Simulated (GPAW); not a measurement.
## WS: relaxation of cell and atoms with PBEsol

The system is WS.

```
W S
1.0
     3.00789    0.00000    0.00000
     0.00000    3.00789    0.00000
     0.00000    0.00000    3.00789
W S
1 1
Direct
  0.50000 0.50000 0.50000
  0.00000 0.00000 0.00000
```

The cell was built by a generator and needn't be a form met in nature.

- Program: GPAW 26.7.0
- Task: relaxation of cell and atoms
- Functional: PBEsol
- Potentials or basis: PAW data sets generated in the run's folder for this functional
- Cutoff: 600 eV
- Basis: pw
- k mesh: 9 × 9 × 9
- Occupations: fermi-dirac, width 0.05 eV
- Spin: no spin polarisation
- Target pressure: 2 GPa
- Maxiter: 150
- Optimizer: BFGS
- Fmax: 0.02 eV/Å
- Max steps: 60
- Target pressure: 2 GPa
- Convergence: density=1e-05 forces=0.0001

```json
{
 "Relaxed volume": "13.09 Å³/atom",
 "Relaxed cell": "a = 2.969 Å, b = 2.969 Å, c = 2.969 Å, α = 90.00°, β = 90.00°, γ = 90.00°",
 "Space group after relaxing (to 0.05 Å)": "Pm-3m (No. 221)",
 "Energy change on relaxing (the enthalpy is what falls)": "-9.6 meV/atom",
 "Ionic steps": "4",
 "Pressure after relaxing": "2.0 GPa",
 "Band gap on the k mesh": "none (metal or under the smearing width)"
}
```

The path:
| step | energy change (eV) | largest force (eV/Å) | pressure (GPa) | volume (Å³) |
| --- | --- | --- | --- | --- |
| 1 | 0.0000 | 0.0000 | -7.86 | 27.21 |
| 2 | -0.0169 | 0.0000 | -3.52 | 26.73 |
| 3 | -0.0188 | 0.0000 | 2.31 | 26.15 |
| 4 | -0.0192 | 0.0000 | 1.99 | 26.18 |

Final structure:
```
W S
1.0
     2.96934    0.00000    0.00000
     0.00000    2.96934    0.00000
     0.00000    0.00000    2.96934
W S
1 1
Direct
  0.50000 0.50000 0.50000
  0.00000 0.00000 0.00000
```

Levels at points of the mesh, in eV from the Fermi level:
```tsv
k point	band 6	band 7	band 8	band 9	band 10	band 11	band 12	band 13	band 14	band 15
(0.00, 0.00, 0.00)	-4.81	-4.81	-2.81	-2.81	-2.81	1.24	1.24	1.24	2.86	9.56
```

Run time: 51 s on 1 thread of Arm Neoverse V1, with other jobs on the host, peak memory 0.2 GiB.

Caveat: the real-space grid changes only in steps as the cell moves. The run has no spin-orbit coupling, so splittings on W are missing.
